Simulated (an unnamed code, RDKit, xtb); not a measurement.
**Si4PNH12: ranking a sample of isomers**

A sample of isomers of Si4PNH12 is drawn. Aim: find which of them has the lowest free energy at 298.15 K, then its properties. The sample is small against all isomers, and the most stable one of this formula need not be in it.

Plan: many cheap relaxations first (GFN2-xTB), then density-functional screening, relaxation at B3LYP-D3(BJ)/def2-SVP, vibrations (at GFN2-xTB) and a final energy. The numbers are computed, not measured.

### 1 Possible bonding patterns

Isomers were taken from a list of plausible structures; this is a sample, not all of them. That gives 6 candidates.

| label | SMILES | spin |
| --- | --- | --- |
| c005 | [SiH3]N[Si@@H]([SiH3])[SiH2]P | singlet |
| c008 | N[Si@H](P)[SiH]([SiH3])[SiH3] | singlet |
| c178 | [SiH3][P@H][SiH2]N([SiH3])[SiH3] | singlet |
| c447 | [SiH3]N[SiH2][SiH2][P@H][SiH3] | singlet |
| c577 | [SiH3]N([SiH3])[Si@H]([SiH3])P | singlet |
| c633 | N[Si]([SiH3])([SiH3])[SiH2]P | singlet |

Candidates are built by distance geometry, with a force field where one applies, in up to four conformers (letters a to d).

### 2 Cheap relaxation of all starts

All 24 starts are relaxed the same way. One of them, c577a (taken from a list of plausible isomers, embedded by distance geometry and MMFF94), in full:

Contents of start.xyz:

```xyz
18
c577a
N     -1.317648     0.183185     0.428971
P     -1.397310    -2.091968     2.728613
Si    -1.312321     1.832323     0.113752
Si    -0.634290    -0.649311    -0.834065
Si    -0.553999    -0.153485     1.981442
Si     1.687923    -0.049693     2.203441
H     -2.039083     2.511048     1.146662
H     -2.014158     2.055248    -1.173300
H      0.099289     2.323444     0.053847
H     -1.402967    -0.466827    -2.075193
H     -0.589474    -2.136739    -0.525553
H      0.783986    -0.265670    -1.061959
H     -1.186145     0.799476     2.923186
H      2.222247     1.311760     1.903905
H      2.411222    -1.023170     1.403606
H      2.053507    -0.257038     3.686664
H     -1.116745    -1.835940     4.109678
H     -2.722214    -1.688523     2.780380
```

The run is started by

```console
$ xtb start.xyz --gfn 2 --opt
```

Log, shortened:

```text
* xtb version 6.7.1
[...]
          :  # basis functions                  66          :
[...]
          :  # electrons                        38          :
[...]
          :  Hamiltonian                  GFN2-xTB          :
[...]
          :  net charge                          0          :
          :  unpaired electrons                  0          :
[...]
   *** convergence criteria satisfied after 15 iterations ***
[...]
   *** GEOMETRY OPTIMIZATION CONVERGED AFTER 15 ITERATIONS ***
[...]
   *** convergence criteria satisfied after 3 iterations ***
[...]
         ::                     SUMMARY                     ::
         :::::::::::::::::::::::::::::::::::::::::::::::::::::
         :: total energy             -18.534256388623 Eh    ::
         :: gradient norm              0.000776151591 Eh/a0 ::
         :: HOMO-LUMO gap              3.681539754253 eV    ::
         ::.................................................::
         :: SCC energy               -18.698085471600 Eh    ::
         :: -> isotropic ES            0.064615192875 Eh    ::
         :: -> anisotropic ES          0.000189964372 Eh    ::
         :: -> anisotropic XC          0.004509850728 Eh    ::
         :: -> dispersion             -0.019100168616 Eh    ::
         :: repulsion energy           0.163829082977 Eh    ::
         :: add. restraining           0.000000000000 Eh    ::
         :: total charge              -0.000000000000 e     ::
         :::::::::::::::::::::::::::::::::::::::::::::::::::::
[...]
        19        2.0000           -0.3581062              -9.7446 (HOMO)
        20                         -0.2228121              -6.0630 (LUMO)
[...]
          | TOTAL ENERGY              -18.534256388623 Eh   |
          | GRADIENT NORM               0.000776151591 Eh/α |
          | HOMO-LUMO GAP               3.681539754253 eV   |
           -------------------------------------------------
[...]
```

### 3 Distinct minima at GFN2-xTB

24 of the 24 relaxations converged; 1 ended on a minimum already found. 23 distinct structures remain, the lowest 22 here:

| label | start | SMILES after | spin | energy (kcal/mol) |
| --- | --- | --- | --- | --- |
| c178c | drawn | [SiH3][P@H][SiH2]N([SiH3])[SiH3] | singlet | 0.0 |
| c178d | drawn | [SiH3][P@H][SiH2]N([SiH3])[SiH3] | singlet | 0.6 |
| c178b | drawn | [SiH3][P@H][SiH2]N([SiH3])[SiH3] | singlet | 0.9 |
| c178a | drawn | [SiH3][P@H][SiH2]N([SiH3])[SiH3] | singlet | 1.7 |
| c577a | drawn | [SiH3]N([SiH3])[Si@H]([SiH3])P | singlet | 15.9 |
| c577c | drawn | [SiH3]N([SiH3])[Si@H]([SiH3])P | singlet | 16.0 |
| c577b | drawn | [SiH3]N([SiH3])[Si@H]([SiH3])P | singlet | 16.3 |
| c447a | drawn | [SiH3]N[SiH2][SiH2][P@H][SiH3] | singlet | 24.2 |
| c447d | drawn | [SiH3]N[SiH2][SiH2][P@H][SiH3] | singlet | 24.3 |
| c447c | drawn | [SiH3]N[SiH2][SiH2][P@H][SiH3] | singlet | 24.3 |
| c447b | drawn | [SiH3]N[SiH2][SiH2][P@H][SiH3] | singlet | 25.0 |
| c005c | drawn | [SiH3]N[Si@@H]([SiH3])[SiH2]P | singlet | 39.4 |
| c005b | drawn | [SiH3]N[Si@@H]([SiH3])[SiH2]P | singlet | 39.6 |
| c005d | drawn | [SiH3]N[Si@@H]([SiH3])[SiH2]P | singlet | 39.7 |
| c005a | drawn | [SiH3]N[Si@@H]([SiH3])[SiH2]P | singlet | 40.2 |
| c008d | drawn | N[Si@H](P)[SiH]([SiH3])[SiH3] | singlet | 69.2 |
| c008c | drawn | N[Si@H](P)[SiH]([SiH3])[SiH3] | singlet | 69.2 |
| c633d | drawn | N[Si]([SiH3])([SiH3])[SiH2]P | singlet | 69.6 |
| c633c | drawn | N[Si]([SiH3])([SiH3])[SiH2]P | singlet | 69.6 |
| c633b | drawn | N[Si]([SiH3])([SiH3])[SiH2]P | singlet | 69.8 |
| c633a | drawn | N[Si]([SiH3])([SiH3])[SiH2]P | singlet | 70.1 |
| c008b | drawn | N[Si@H](P)[SiH]([SiH3])[SiH3] | singlet | 70.8 |

### 4 Single points on the low minima

A choice of the minima (the low ones first, few conformers of a pattern, up to a cap) and the lowest that fell apart get a single point at r2SCAN-D4/def2-SVP on the tight-binding geometry, and one at HF/STO-3G for comparison. The lowest singlets are also tried as triplets at the same geometry (label ending in t). Within 30 kcal/mol but not screened, among others: c178b, c178a, c577b, c447c, c447b. The first, c178c:

Contents of input.yaml:

```yaml
crystal:
  periodic: [false, false, false]
  atoms:
    - {symbol: "N", position_ang: [-0.934319, 1.926923, 1.199603]}
    - {symbol: P, position_ang: [-3.973397, 1.184846, 0.334208]}
    - {symbol: Si, position_ang: [-3.287717, -0.898241, 0.716892]}
    - {symbol: Si, position_ang: [-2.569481, 2.319084, 1.643118]}
    - {symbol: Si, position_ang: [-0.468242, 2.243238, -0.451232]}
    - {symbol: Si, position_ang: [0.172621, 1.378619, 2.429212]}
    - {symbol: H, position_ang: [-4.328433, -1.780448, 0.181775]}
    - {symbol: H, position_ang: [-3.095652, -1.221784, 2.135275]}
    - {symbol: H, position_ang: [-2.032148, -1.097089, -0.004729]}
    - {symbol: H, position_ang: [-4.997777, 1.168386, 1.257507]}
    - {symbol: H, position_ang: [-2.822981, 3.748150, 1.432902]}
    - {symbol: H, position_ang: [-2.721681, 1.998910, 3.064595]}
    - {symbol: H, position_ang: [0.784997, 1.529733, -0.679241]}
    - {symbol: H, position_ang: [-1.525351, 1.743291, -1.330201]}
    - {symbol: H, position_ang: [-0.286589, 3.686976, -0.627337]}
    - {symbol: H, position_ang: [-0.416156, 0.214437, 3.097247]}
    - {symbol: H, position_ang: [0.387587, 2.462043, 3.392129]}
    - {symbol: H, position_ang: [1.419781, 1.017882, 1.763965]}
basis:
  gaussian:
    orbitals: def2-SVP
scf:
  lower_state_search: "off"
hamiltonian:
  xc: {name: r2SCAN}
  dispersion: d4
```

The run is started by

```console
$ dft run input.yaml --threads 4 --pin off --max-ram 7830MiB --events-out events.jsonl --progress --plain --runs-dir runs
```

Log, shortened:

```text
Warning: RAYON_NUM_THREADS=4 ignored (pool sized by the plan → 4); use --threads N
Functional definition: r2SCAN
  name "r2SCAN"
[...]
1859 factors; their error is unknown
[...]
mean field -42467.80715855 eV, -1560.6631273630 hartree, gradient 9.0e-6 eV, S^2 0.000000; 0 other end points of the search recorded, 0 dependent functions left out
reference -42467.80717266 eV, -1560.6631278816 hartree; 45, 45 occupied and 119, 119 virtual orbitals, 1859 factors
Total energy: -42467.97774284 eV, -1560.6693962201 hartree
Checks for a lower state left out: stability, starts, cluster_reference, orbital_swaps, neighbouring_geometries, increment
```

It took 2.5 s on 4 threads of Arm Neoverse V2, shared host; peak memory 0.25 GiB.

Relative energies in kcal/mol, each column from its lowest structure that stays in one piece:

| label | SMILES | spin | GFN2-xTB | HF/STO-3G | r2SCAN-D4/def2-SVP |
| --- | --- | --- | --- | --- | --- |
| c178d | [SiH3][P@H][SiH2]N([SiH3])[SiH3] | singlet | 0.6 | 0.0 | 0.0 |
| c178c | [SiH3][P@H][SiH2]N([SiH3])[SiH3] | singlet | 0.0 | 1.2 | 1.5 |
| c577c | [SiH3]N([SiH3])[Si@H]([SiH3])P | singlet | 16.0 | 4.3 | 8.6 |
| c577a | [SiH3]N([SiH3])[Si@H]([SiH3])P | singlet | 15.9 | 4.6 | 9.0 |
| c447a | [SiH3]N[SiH2][SiH2][P@H][SiH3] | singlet | 24.2 | 9.0 | 12.7 |
| c447d | [SiH3]N[SiH2][SiH2][P@H][SiH3] | singlet | 24.3 | 10.4 | 13.9 |
| c577ct | [SiH3]N([SiH3])[Si@H]([SiH3])P | triplet | – | – | 112.5 |
| c178dt | [SiH3][P@H][SiH2]N([SiH3])[SiH3] | triplet | – | – | 117.3 |

(Part 1 of 3 ends here.)
